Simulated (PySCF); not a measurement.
# C2H9BSSi: NMR shifts at several levels of theory, part 2 of 2

PySCF 2.14.0. Atoms count from 0.

**8. NMR shieldings: KT2/pcSseg-1**

What the job is given:

```
{"job": {"kind": "nmr", "xc": "KT2", "basis": "pcSseg-1", "pop": false}, "charge": 0, "multiplicity": 1}
B     -0.761175     1.394507    -0.080213
Si    -0.561228    -0.187382     1.061413
C     -1.659700    -1.705093     1.013464
S      0.510553     0.061977    -0.923627
C      2.142557     0.655502    -0.394400
H     -0.182799     2.426938     0.170161
H     -1.764421     1.409638    -0.758775
H      0.546048    -0.368246     2.051599
H     -2.297816    -1.687053     0.117967
H     -2.319731    -1.703233     1.896442
H     -1.076660    -2.637640     1.023710
H      2.495443     1.377095    -1.143406
H      2.076509     1.152775     0.582183
H      2.834454    -0.195188    -0.339400
```

Method: GIAO KT2/pcSseg-1 NMR shielding, non-relativistic, gas phase.

The program printed:

```text
coarse grid: 12088 points
cycle   1  E = -801.5546459185  dE =  1.593e-01  |g| = 5.133e-01  |ddm| = 3.324e+00
cycle   2  E = -801.4595959498  dE =  9.505e-02  |g| = 7.237e-01  |ddm| = 1.511e+00
cycle   3  E = -801.6379605894  dE = -1.784e-01  |g| = 7.344e-02  |ddm| = 1.034e+00
cycle   4  E = -801.6393790653  dE = -1.418e-03  |g| = 3.391e-02  |ddm| = 1.555e-01
cycle   5  E = -801.6397196361  dE = -3.406e-04  |g| = 9.502e-03  |ddm| = 5.441e-02
cycle   6  E = -801.6397472039  dE = -2.757e-05  |g| = 1.583e-03  |ddm| = 1.468e-02
cycle   7  E = -801.6397478332  dE = -6.293e-07  |g| = 5.982e-04  |ddm| = 3.277e-03
final grid: 105648 points
cycle   8  E = -801.6900577907  dE = -1.142e-04  |g| = 1.872e-02  |ddm| = 3.683e-02
cycle   9  E = -801.6899604690  dE =  9.732e-05  |g| = 2.474e-02  |ddm| = 3.877e-02
cycle  10  E = -801.6901156211  dE = -1.552e-04  |g| = 4.078e-03  |ddm| = 2.908e-02
cycle  11  E = -801.6901199315  dE = -4.310e-06  |g| = 1.226e-03  |ddm| = 6.515e-03
cycle  12  E = -801.6901204470  dE = -5.155e-07  |g| = 1.341e-04  |ddm| = 2.079e-03
cycle  13  E = -801.6901204524  dE = -5.377e-09  |g| = 4.925e-05  |ddm| = 3.048e-04
cycle  14  E = -801.6901204530  dE = -6.380e-10  |g| = 1.617e-05  |ddm| = 7.333e-05
converged SCF energy = -801.6901204530

GIAO shielding tensors (ppm)
atom      isotropic    diamagn.    paramagn.     s11        s22        s33       span
  0 B      125.987     201.501     -75.514    105.657    126.965    145.339     39.682
  1 Si     365.342     884.695    -519.353    290.779    365.451    439.795    149.015
  2 C      185.979     253.583     -67.604    176.383    186.902    194.651     18.268
  3 S      762.837    1062.060    -299.223    568.240    596.694   1123.576    555.337
  4 C      158.954     251.823     -92.869    134.656    152.312    189.893     55.238
  5 H       29.102      30.619      -1.516     25.596     27.662     34.049      8.453
  6 H       28.841      30.665      -1.824     25.489     26.548     34.485      8.995
  7 H       27.287      30.787      -3.500     22.562     26.752     32.546      9.983
  8 H       31.207      30.924       0.284     26.022     29.456     38.144     12.121
  9 H       30.755      28.124       2.631     26.313     27.582     38.371     12.058
 10 H       30.104      30.046       0.058     24.996     28.380     36.936     11.940
 11 H       29.152      29.198      -0.046     23.682     25.901     37.871     14.189
 12 H       30.351      31.012      -0.661     25.022     29.055     36.977     11.954
 13 H       29.176      29.992      -0.816     23.488     26.077     37.964     14.476
```

Run time: 16 s. Hardware: 1 thread of Arm Neoverse V2, shared host; peak memory 0.75 GiB.

Key values: δ C4 24.3, C2 -2.8, B0 -26.1, Si1 -4.3, H7 3.89, H6 2.34 ppm.

**9. Nuclear shieldings: KT3/pcSseg-1**

Same as in step 8 but for these lines:

```diff
@@ -1,2 +1,2 @@
-{"job": {"kind": "nmr", "xc": "KT2", "basis": "pcSseg-1", "pop": false}, "charge": 0, "multiplicity": 1}
+{"job": {"kind": "nmr", "xc": "KT3", "basis": "pcSseg-1", "pop": false}, "charge": 0, "multiplicity": 1}
 B     -0.761175     1.394507    -0.080213
```

With the program's defaults for keys left out, this is: GIAO KT3/pcSseg-1 NMR shielding, non-relativistic, gas phase.

The program printed:

```text
coarse grid: 12088 points
cycle   1  E = -800.9196377936  dE =  1.396e-01  |g| = 5.275e-01  |ddm| = 3.343e+00
cycle   2  E = -800.8226495372  dE =  9.699e-02  |g| = 7.380e-01  |ddm| = 1.574e+00
cycle   3  E = -801.0088342291  dE = -1.862e-01  |g| = 6.968e-02  |ddm| = 1.060e+00
cycle   4  E = -801.0101367120  dE = -1.302e-03  |g| = 3.117e-02  |ddm| = 1.481e-01
cycle   5  E = -801.0104187614  dE = -2.820e-04  |g| = 9.886e-03  |ddm| = 5.228e-02
cycle   6  E = -801.0104489756  dE = -3.021e-05  |g| = 1.582e-03  |ddm| = 1.479e-02
cycle   7  E = -801.0104496212  dE = -6.456e-07  |g| = 4.538e-04  |ddm| = 3.027e-03
final grid: 105648 points
cycle   8  E = -801.0552083287  dE = -1.429e-04  |g| = 1.165e-02  |ddm| = 3.594e-02
cycle   9  E = -801.0552013873  dE =  6.941e-06  |g| = 8.675e-03  |ddm| = 1.555e-02
cycle  10  E = -801.0552128066  dE = -1.142e-05  |g| = 4.567e-03  |ddm| = 1.512e-02
cycle  11  E = -801.0552194774  dE = -6.671e-06  |g| = 4.571e-04  |ddm| = 6.394e-03
cycle  12  E = -801.0552195377  dE = -6.038e-08  |g| = 1.281e-04  |ddm| = 7.605e-04
cycle  13  E = -801.0552195422  dE = -4.445e-09  |g| = 2.716e-05  |ddm| = 1.647e-04
cycle  14  E = -801.0552195424  dE = -1.892e-10  |g| = 1.182e-05  |ddm| = 5.448e-05
converged SCF energy = -801.0552195424

GIAO shielding tensors (ppm)
atom      isotropic    diamagn.    paramagn.     s11        s22        s33       span
  0 B      126.032     200.626     -74.594    106.561    126.494    145.041     38.480
  1 Si     369.412     883.995    -514.584    302.888    364.565    440.781    137.893
  2 C      184.701     252.830     -68.129    175.955    185.659    192.489     16.534
  3 S      756.408    1062.001    -305.593    560.249    588.832   1120.143    559.894
  4 C      158.291     250.748     -92.457    135.845    150.865    188.163     52.318
  5 H       29.310      30.860      -1.550     25.898     27.913     34.120      8.222
  6 H       29.080      30.932      -1.852     25.838     26.847     34.555      8.717
  7 H       27.581      31.054      -3.473     22.912     27.102     32.728      9.815
  8 H       31.304      31.070       0.234     26.236     29.607     38.069     11.833
  9 H       30.909      28.253       2.656     26.605     27.793     38.329     11.725
 10 H       30.270      30.212       0.058     25.315     28.540     36.955     11.640
 11 H       29.318      29.248       0.070     23.949     26.106     37.898     13.949
 12 H       30.395      31.073      -0.677     25.118     29.119     36.949     11.831
 13 H       29.354      30.087      -0.733     23.794     26.271     37.996     14.201
```

It took 16 s on 1 thread of Arm Neoverse V2, shared host; peak memory 0.75 GiB.

This run: δ C4 24.0, C2 -2.4, B0 -25.5, Si1 -3.9, H7 3.74, H6 2.24 ppm.

**10. Shielding tensors: B97-D/pcSseg-1**

Same as in step 9 but for these lines:

```diff
@@ -1,2 +1,2 @@
-{"job": {"kind": "nmr", "xc": "KT3", "basis": "pcSseg-1", "pop": false}, "charge": 0, "multiplicity": 1}
+{"job": {"kind": "nmr", "xc": "B97-D", "basis": "pcSseg-1", "pop": false}, "charge": 0, "multiplicity": 1}
 B     -0.761175     1.394507    -0.080213
```

Method: GIAO B97-D/pcSseg-1 NMR shielding, non-relativistic, gas phase.

The program printed:

```text
coarse grid: 12088 points
cycle   1  E = -793.9362058983  dE =  1.241e-01  |g| = 5.304e-01  |ddm| = 3.340e+00
cycle   2  E = -793.8349883618  dE =  1.012e-01  |g| = 7.602e-01  |ddm| = 1.539e+00
cycle   3  E = -794.0255997416  dE = -1.906e-01  |g| = 6.130e-02  |ddm| = 1.032e+00
cycle   4  E = -794.0267062712  dE = -1.107e-03  |g| = 2.820e-02  |ddm| = 1.398e-01
cycle   5  E = -794.0269239291  dE = -2.177e-04  |g| = 1.174e-02  |ddm| = 5.224e-02
cycle   6  E = -794.0269657780  dE = -4.185e-05  |g| = 1.428e-03  |ddm| = 1.679e-02
cycle   7  E = -794.0269662850  dE = -5.071e-07  |g| = 4.030e-04  |ddm| = 2.679e-03
final grid: 105648 points
cycle   8  E = -794.0495810065  dE = -5.266e-05  |g| = 1.135e-02  |ddm| = 3.212e-02
cycle   9  E = -794.0495352987  dE =  4.571e-05  |g| = 1.593e-02  |ddm| = 2.636e-02
cycle  10  E = -794.0496011619  dE = -6.586e-05  |g| = 2.757e-03  |ddm| = 2.098e-02
cycle  11  E = -794.0496034064  dE = -2.244e-06  |g| = 6.328e-04  |ddm| = 4.658e-03
cycle  12  E = -794.0496035396  dE = -1.332e-07  |g| = 5.724e-05  |ddm| = 9.613e-04
cycle  13  E = -794.0496035403  dE = -7.353e-10  |g| = 2.910e-05  |ddm| = 1.298e-04
converged SCF energy = -794.0496035403

GIAO shielding tensors (ppm)
atom      isotropic    diamagn.    paramagn.     s11        s22        s33       span
  0 B      122.574     199.351     -76.777    102.153    123.635    141.933     39.781
  1 Si     345.935     882.963    -537.027    278.211    342.786    416.809    138.598
  2 C      181.674     252.514     -70.840    172.690    182.582    189.751     17.061
  3 S      745.980    1061.287    -315.307    537.995    571.123   1128.821    590.827
  4 C      154.349     250.449     -96.100    131.003    147.086    184.958     53.954
  5 H       29.385      30.854      -1.469     25.995     28.044     34.116      8.121
  6 H       29.164      30.905      -1.741     25.952     26.996     34.544      8.591
  7 H       27.610      31.205      -3.595     22.953     27.179     32.697      9.744
  8 H       31.401      31.066       0.335     26.422     29.750     38.030     11.608
  9 H       30.989      28.259       2.730     26.745     27.934     38.289     11.545
 10 H       30.368      30.204       0.164     25.517     28.689     36.900     11.383
 11 H       29.360      29.242       0.117     24.036     26.182     37.861     13.825
 12 H       30.445      31.128      -0.683     25.224     29.147     36.964     11.740
 13 H       29.417      30.075      -0.658     23.920     26.362     37.970     14.049
```

Wall time 17 s (1 thread of Arm Neoverse V2, shared host); peak memory 0.75 GiB.

This run: δ C4 24.8, C2 -2.5, B0 -24.4, Si1 1.3, H7 3.80, H6 2.25 ppm.

**11. Shielding tensors: B3LYP/pcSseg-1**

Same as in step 10 but for these lines:

```diff
@@ -1,2 +1,2 @@
-{"job": {"kind": "nmr", "xc": "B97-D", "basis": "pcSseg-1", "pop": false}, "charge": 0, "multiplicity": 1}
+{"job": {"kind": "nmr", "xc": "B3LYP", "basis": "pcSseg-1", "pop": false}, "charge": 0, "multiplicity": 1}
 B     -0.761175     1.394507    -0.080213
```

Level: GIAO B3LYP/pcSseg-1 NMR shielding, non-relativistic, gas phase.

The program printed:

```text
coarse grid: 12088 points
cycle   1  E = -794.0819179832  dE =  1.875e-01  |g| = 4.426e-01  |ddm| = 3.271e+00
cycle   2  E = -794.0634934091  dE =  1.842e-02  |g| = 5.043e-01  |ddm| = 1.042e+00
cycle   3  E = -794.1416980498  dE = -7.820e-02  |g| = 3.349e-02  |ddm| = 5.858e-01
cycle   4  E = -794.1420045796  dE = -3.065e-04  |g| = 1.284e-02  |ddm| = 5.987e-02
cycle   5  E = -794.1420404862  dE = -3.591e-05  |g| = 6.078e-03  |ddm| = 2.155e-02
cycle   6  E = -794.1420511869  dE = -1.070e-05  |g| = 7.724e-04  |ddm| = 7.275e-03
cycle   7  E = -794.1420513419  dE = -1.551e-07  |g| = 2.079e-04  |ddm| = 1.183e-03
final grid: 105648 points
cycle   8  E = -794.1751230109  dE = -1.896e-05  |g| = 4.638e-03  |ddm| = 1.709e-02
cycle   9  E = -794.1751198740  dE =  3.137e-06  |g| = 5.784e-03  |ddm| = 8.228e-03
cycle  10  E = -794.1751284458  dE = -8.572e-06  |g| = 4.220e-04  |ddm| = 4.570e-03
cycle  11  E = -794.1751284923  dE = -4.652e-08  |g| = 1.280e-04  |ddm| = 7.090e-04
cycle  12  E = -794.1751284974  dE = -5.143e-09  |g| = 3.398e-05  |ddm| = 2.159e-04
cycle  13  E = -794.1751284978  dE = -3.165e-10  |g| = 7.762e-06  |ddm| = 4.270e-05
converged SCF energy = -794.1751284978

GIAO shielding tensors (ppm)
atom      isotropic    diamagn.    paramagn.     s11        s22        s33       span
  0 B      121.821     198.758     -76.937    100.099    123.362    142.002     41.903
  1 Si     336.890     881.906    -545.017    268.661    332.048    409.961    141.300
  2 C      182.361     252.432     -70.071    173.127    183.389    190.567     17.440
  3 S      760.510    1060.482    -299.973    549.084    580.568   1151.876    602.792
  4 C      155.408     250.114     -94.706    132.110    148.714    185.399     53.289
  5 H       29.414      30.705      -1.290     25.941     28.018     34.284      8.342
  6 H       29.184      30.761      -1.577     25.927     26.911     34.713      8.786
  7 H       27.613      31.001      -3.388     22.907     27.125     32.808      9.901
  8 H       31.379      31.021       0.359     26.275     29.703     38.160     11.885
  9 H       30.980      28.244       2.736     26.619     27.838     38.484     11.865
 10 H       30.367      30.183       0.184     25.406     28.655     37.040     11.634
 11 H       29.372      29.237       0.135     23.889     26.190     38.036     14.148
 12 H       30.497      31.006      -0.509     25.122     29.265     37.104     11.983
 13 H       29.459      30.019      -0.560     23.835     26.404     38.137     14.301
```

Run time: 14 s. Hardware: 1 thread of Arm Neoverse V2, shared host; peak memory 0.77 GiB.

This run: δ C4 23.8, C2 -3.1, B0 -24.0, Si1 1.0, H7 3.77, H6 2.20 ppm.

**12. Side by side: NMR shifts**

Shifts (ppm) of some atoms, chosen among heavy atoms and hydrogens apart, with basis size and wall time:

| run | C4 | C2 | H7 | H6 | B0 | Si1 | S3 | functions | time |
| --- | --- | --- | --- | --- | --- | --- | --- | --- | --- |
| HF/pcSseg-1 | 19.1 | -4.0 | 3.60 | 2.06 | -20.5 | -0.2 | -343 | 144 | 6.8 s |
| LDA/pcSseg-1 | 24.8 | -3.6 | 4.16 | 2.41 | -27.6 | 2.0 | -264 | 144 | 14 s |
| PBE/pcSseg-1 | 24.6 | -3.0 | 3.95 | 2.33 | -27.5 | -1.4 | -254 | 144 | 16 s |
| BLYP/pcSseg-1 | 25.2 | -2.7 | 3.83 | 2.24 | -24.9 | 0.4 | -247 | 144 | 17 s |
| BP86/pcSseg-1 | 24.8 | -2.8 | 3.95 | 2.34 | -26.7 | -0.7 | -255 | 144 | 17 s |
| OPBE/pcSseg-1 | 23.5 | -2.6 | 3.93 | 2.36 | -28.4 | -3.2 | -254 | 144 | 16 s |
| KT2/pcSseg-1 | 24.3 | -2.8 | 3.89 | 2.34 | -26.1 | -4.3 | -244 | 144 | 16 s |
| KT3/pcSseg-1 | 24.0 | -2.4 | 3.74 | 2.24 | -25.5 | -3.9 | -240 | 144 | 16 s |
| B97-D/pcSseg-1 | 24.8 | -2.5 | 3.80 | 2.25 | -24.4 | 1.3 | -249 | 144 | 17 s |
| B3LYP/pcSseg-1 | 23.8 | -3.1 | 3.77 | 2.20 | -24.0 | 1.0 | -275 | 144 | 14 s |

**13. What came out**

What follows sums up all 2 parts.

| quantity | value |
| --- | --- |
| ¹³C shifts against TMS (HF/pcSseg-1) | 19.1, -4.0 ppm |
| ¹H shifts against TMS (HF/pcSseg-1) | 3.60, 2.06, 2.00, 1.85, 1.81, 0.95, 0.85, 0.37, 0.08 ppm |
| ¹¹B shifts against BF3·OEt2 (HF/pcSseg-1) | -20.5 ppm |
| ²⁹Si shifts against TMS (HF/pcSseg-1) | -0.2 ppm |
| ³³S shifts against CS2 (HF/pcSseg-1) | -343 ppm |
| range of the shift of S3 | -343 to -240 ppm |

**Reading.** Single values in the summary come from the first sound run of each kind (HF/pcSseg-1), which need not be the best level. Shifts at one fixed geometry are not the observed spectrum, which averages over the motion. At HF/pcSseg-1: The widest tensor belongs to S3: span 573 ppm, with a paramagnetic part of -203 ppm. Across the 10 runs the shift of S3 moves most, between -343 (HF/pcSseg-1) and -240 ppm (KT3/pcSseg-1).
